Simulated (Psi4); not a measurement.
# TiH4O4 (SMILES O[Ti](O)(O)O) at B3LYP/6-31G(d) (Cartesian functions)

What is the energy change on altering one bond length of TiH4O4 at B3LYP/6-31G* (Cartesian functions)? The job is set up through a QCSchema input.

The results are computed with Psi4 1.11.

### Step 1. Starting point

The species is TiH4O4 (9 atoms), meant as a singlet with charge 0. As SMILES, `O[Ti](O)(O)O`. The coordinates come from a PBE0-D4/def2-TZVP relaxation. This is one conformer, not always the lowest.

Bond lengths: O1–Ti2 1.801 Å, Ti2–O3 1.801 Å, Ti2–O4 1.801 Å, Ti2–O5 1.801 Å, O1–H6 0.958 Å, O3–H7 0.958 Å, O4–H8 0.958 Å, O5–H9 0.958 Å. Angles: O1–Ti2–O3 108.5°, O1–Ti2–O4 109.9°, O1–Ti2–O5 110.0°, O3–Ti2–O4 110.0°, O3–Ti2–O5 109.9°, O4–Ti2–O5 108.5°, Ti2–O1–H6 129.5°, Ti2–O3–H7 129.5°, Ti2–O4–H8 129.5°, Ti2–O5–H9 129.6°.

### Step 2. A single-point energy at B3LYP/6-31G(d) (Cartesian functions)

The input, job.json:

```json
{
 "schema_name": "qcschema_input",
 "schema_version": 1,
 "molecule": {
  "schema_name": "qcschema_molecule",
  "schema_version": 2,
  "symbols": ["O", "Ti", "O", "O", "O", "H", "H", "H", "H"],
  "geometry": [-0.2366882, 2.39690972, -2.40511113, 0.00013228, 0.00017008, -9.449e-05, 3.12127954, -1.35173999, -0.12494869, -2.33500229, -2.41733766, -0.53636097, -0.54894654, 1.37247029, 3.06574049, -1.53723551, 2.67197825, -3.63377326, 4.29153023, -1.67424065, 1.21789069, -2.122427, -4.11251648, -1.13487502, -0.63262361, 3.11428755, 3.55153238],
  "molecular_charge": 0,
  "molecular_multiplicity": 1,
  "fix_symmetry": "c1"
 },
 "driver": "energy",
 "model": {
  "method": "b3lyp",
  "basis": "6-31G*"
 },
 "keywords": {
  "puream": false,
  "e_convergence": 1e-09,
  "d_convergence": 1e-08,
  "scf_type": "pk",
  "dft_radial_points": 99,
  "dft_spherical_points": 590,
  "scf_properties": ["WIBERG_LOWDIN_INDICES", "DIPOLE", "MULLIKEN_CHARGES"]
 }
}
```

The run is started by

```console
$ psi4 --qcschema job.json -n 1 --memory 2200MB
```

stdout:

```text
[...]
  Running in c1 symmetry.
[...]
  Nuclear repulsion =  327.335093244906147
[...]
  Multiplicity = 1
[...]
  Nalpha       = 29
  Nbeta        = 29
[...]
    Number of basis functions: 107
[...]
   @RKS iter   1: -1151.98929337899244   -6.05142e-01   1.48345e-02 DIIS/ADIIS
[...]
   @RKS iter  12: -1152.92756540587698   -2.93312e-11   9.05056e-09 DIIS
[...]
    Orbital Energies [Eh]
    ---------------------
    Doubly Occupied:
       1A   -178.891839     2A    -19.946393     3A    -19.138758
       4A    -19.138748     5A    -19.138746     6A    -19.138745
       7A    -16.658560     8A    -16.658085     9A    -16.658085
      10A     -2.406914    11A     -1.523220    12A     -1.521009
      13A     -1.521004    14A     -0.966083    15A     -0.955841
      16A     -0.955407    17A     -0.955398    18A     -0.483227
      19A     -0.481473    20A     -0.481455    21A     -0.477666
      22A     -0.354226    23A     -0.345930    24A     -0.337016
      25A     -0.329405    26A     -0.329401    27A     -0.303218
      28A     -0.301039    29A     -0.301026
[...]
  @RKS Final Energy: -1152.92756540587698
   => Energetics <=
    Nuclear Repulsion Energy =            327.3350932449061474
    One-Electron Energy =               -2234.2825771953062031
    Two-Electron Energy =                 816.9700769605406094
    DFT Exchange-Correlation Energy =     -62.9501584160175867
    Empirical Dispersion Energy =           0.0000000000000000
    VV10 Nonlocal Energy =                  0.0000000000000000
    Total Energy =                      -1152.9275654058769760
[...]
 Multipole Moments:
 ------------------------------------------------------------------------------------
     Multipole            Electronic (a.u.)      Nuclear  (a.u.)        Total (a.u.)
 ------------------------------------------------------------------------------------
 L = 1.  Multiply by 2.5417464519 to convert [e a0] to [Debye]
 Dipole X            :          0.0000685           -0.0006373           -0.0005688
 Dipole Y            :          0.0005522           -0.0005809           -0.0000287
 Dipole Z            :          0.0000828            0.0005717            0.0006545
 Magnitude           :                                                    0.0008676
[...]
  Mulliken Charges: (a.u.)
   Center  Symbol    Alpha    Beta     Spin     Total
       1     O     4.39034  4.39034  0.00000 -0.78068
       2    TI    10.29096 10.29096  0.00000  1.41807
       3     O     4.39034  4.39034  0.00000 -0.78068
       4     O     4.39035  4.39035  0.00000 -0.78070
       5     O     4.39036  4.39036  0.00000 -0.78071
       6     H     0.28691  0.28691  0.00000  0.42618
       7     H     0.28691  0.28691  0.00000  0.42617
       8     H     0.28692  0.28692  0.00000  0.42617
       9     H     0.28691  0.28691  0.00000  0.42617
   Total alpha = 29.00000, Total beta = 29.00000, Total charge = -0.00000
[...]
```

The result, in JSON:

```text
{
 "driver": "energy",
 "model": {
  "method": "b3lyp",
  "basis": "6-31G*"
 },
 "success": true,
 "return_result": -1152.927565405877,
 "properties": {
  "calcinfo_nbasis": 107,
  "calcinfo_nmo": 107,
  "calcinfo_nalpha": 29,
  "calcinfo_nbeta": 29,
  "calcinfo_natom": 9,
  "nuclear_repulsion_energy": 327.33509324490615,
  "return_energy": -1152.927565405877,
  "scf_one_electron_energy": -2234.282577195306,
  "scf_two_electron_energy": 816.9700769605406,
  "scf_xc_energy": -62.95015841601759,
  "scf_dipole_moment": [-0.0005687627741405021, -2.873449920326454e-05, 0.000654536933005212],
  "scf_total_energy": -1152.927565405877,
  "scf_iterations": 12
 }
}
```

Run time: 26 s. Hardware: 1 thread of Intel Xeon Platinum 8375C at 2.90GHz (Ice Lake), shared host; peak memory 0.91 GiB.

### Step 3. The distorted shape: energy and gradient at B3LYP/6-31G(d) (Cartesian functions)

The input, h4o4ti.json:

```json
{
 "schema_name": "qcschema_input",
 "schema_version": 1,
 "molecule": {
  "schema_name": "qcschema_molecule",
  "schema_version": 2,
  "symbols": ["O", "Ti", "O", "O", "O", "H", "H", "H", "H"],
  "geometry": [-0.35510222, 3.595323, -3.60766292, 0.00013228, 0.00017008, -9.449e-05, 3.12127954, -1.35173999, -0.12494869, -2.33500229, -2.41733766, -0.53636097, -0.54894654, 1.37247029, 3.06574049, -1.65564953, 3.87039154, -4.83632505, 4.29153023, -1.67424065, 1.21789069, -2.122427, -4.11251648, -1.13487502, -0.63262361, 3.11428755, 3.55153238],
  "molecular_charge": 0,
  "molecular_multiplicity": 1,
  "fix_symmetry": "c1",
  "fix_com": true,
  "fix_orientation": true
 },
 "driver": "gradient",
 "model": {
  "method": "b3lyp",
  "basis": "6-31G*"
 },
 "keywords": {
  "puream": false,
  "e_convergence": 1e-09,
  "d_convergence": 1e-08,
  "scf_type": "pk",
  "dft_radial_points": 99,
  "dft_spherical_points": 590,
  "scf_properties": ["WIBERG_LOWDIN_INDICES", "QUADRUPOLE", "LOWDIN_CHARGES"]
 }
}
```

The run is started by

```console
$ psi4 --qcschema h4o4ti.json -n 1 --memory 2200MB
```

stdout, shortened:

```text
[...]
  Running in c1 symmetry.
[...]
  Nuclear repulsion =  300.392787347535943
[...]
  Multiplicity = 1
[...]
  Nalpha       = 29
  Nbeta        = 29
[...]
    Number of basis functions: 107
[...]
   @RKS iter   1: -1151.73240614317933   -5.45092e-01   1.53236e-02 DIIS/ADIIS
[...]
   @RKS iter  17: -1152.81405950870840   -5.68434e-12   3.98981e-09 DIIS
[...]
    Orbital Energies [Eh]
    ---------------------
    Doubly Occupied:
       1A   -178.956315     2A    -20.004256     3A    -19.182220
       4A    -19.177688     5A    -19.177484     6A    -19.062938
       7A    -16.717249     8A    -16.716839     9A    -16.716463
      10A     -2.457642    11A     -1.573368    12A     -1.571347
      13A     -1.563747    14A     -1.000521    15A     -0.993260
      16A     -0.990626    17A     -0.857063    18A     -0.520898
      19A     -0.516443    20A     -0.514289    21A     -0.387005
      22A     -0.376569    23A     -0.366831    24A     -0.361380
      25A     -0.359247    26A     -0.347038    27A     -0.335885
      28A     -0.217019    29A     -0.203279
[...]
  @RKS Final Energy: -1152.81405950870840
   => Energetics <=
    Nuclear Repulsion Energy =            300.3927873475359434
    One-Electron Energy =               -2179.1918532595495890
    Two-Electron Energy =                 788.8222067021746398
    DFT Exchange-Correlation Energy =     -62.8372002988695186
    Empirical Dispersion Energy =           0.0000000000000000
    VV10 Nonlocal Energy =                  0.0000000000000000
    Total Energy =                      -1152.8140595087083966
[...]
 Multipole Moments:
[...]
  -Total Gradient:
     Atom            X                  Y                   Z
    ------   -----------------  -----------------  -----------------
       1       -0.026918374888     0.034123632161    -0.052641588972
       2        0.009676184832    -0.033640281853     0.041144190050
       3        0.019263604464    -0.005832024490     0.008064989574
       4       -0.007180366734    -0.018381834654    -0.007464731731
       5       -0.001717180892     0.014372471916     0.014915226962
       6        0.016367426613     0.010064816342     0.002618700833
       7       -0.007713622206     0.000797557628    -0.007754958625
       8       -0.002074648494     0.009766158774     0.004478545139
       9        0.000314859263    -0.011317723639    -0.003355975479
[...]
```

It took 40 s on 1 thread of Intel Xeon Platinum 8375C at 2.90GHz (Ice Lake), shared host; peak memory 1.1 GiB.

### Step 4. Outcome

Level: B3LYP/6-31G* (Cartesian functions).

| quantity | value |
| --- | --- |
| first shape: total energy | -1152.92757 Eh |
| first shape: dipole moment | 0.00 D |
| first shape: HOMO energy | -8.19 eV |
| first shape: LUMO energy | -0.90 eV |
| first shape: HOMO–LUMO gap | 7.29 eV |
| distorted shape: total energy | -1152.81406 Eh |
| distorted shape: dipole moment | 3.95 D |
| distorted shape: HOMO energy | -5.53 eV |
| distorted shape: LUMO energy | -2.59 eV |
| distorted shape: HOMO–LUMO gap | 2.94 eV |
| distorted shape: largest force on an atom | 3.510 eV/Å |
| energy change with the O1–Ti2 bond stretched from 1.801 to 2.702 Å | 3.089 eV |

What this shows: With the O1–Ti2 bond stretched from 1.801 to 2.702 Å the energy rises by 3.09 eV (298 kJ/mol). The first shape isn't relaxed at this level, so the change isn't measured from a minimum. A restricted reference can't describe the breaking bond well at this length.
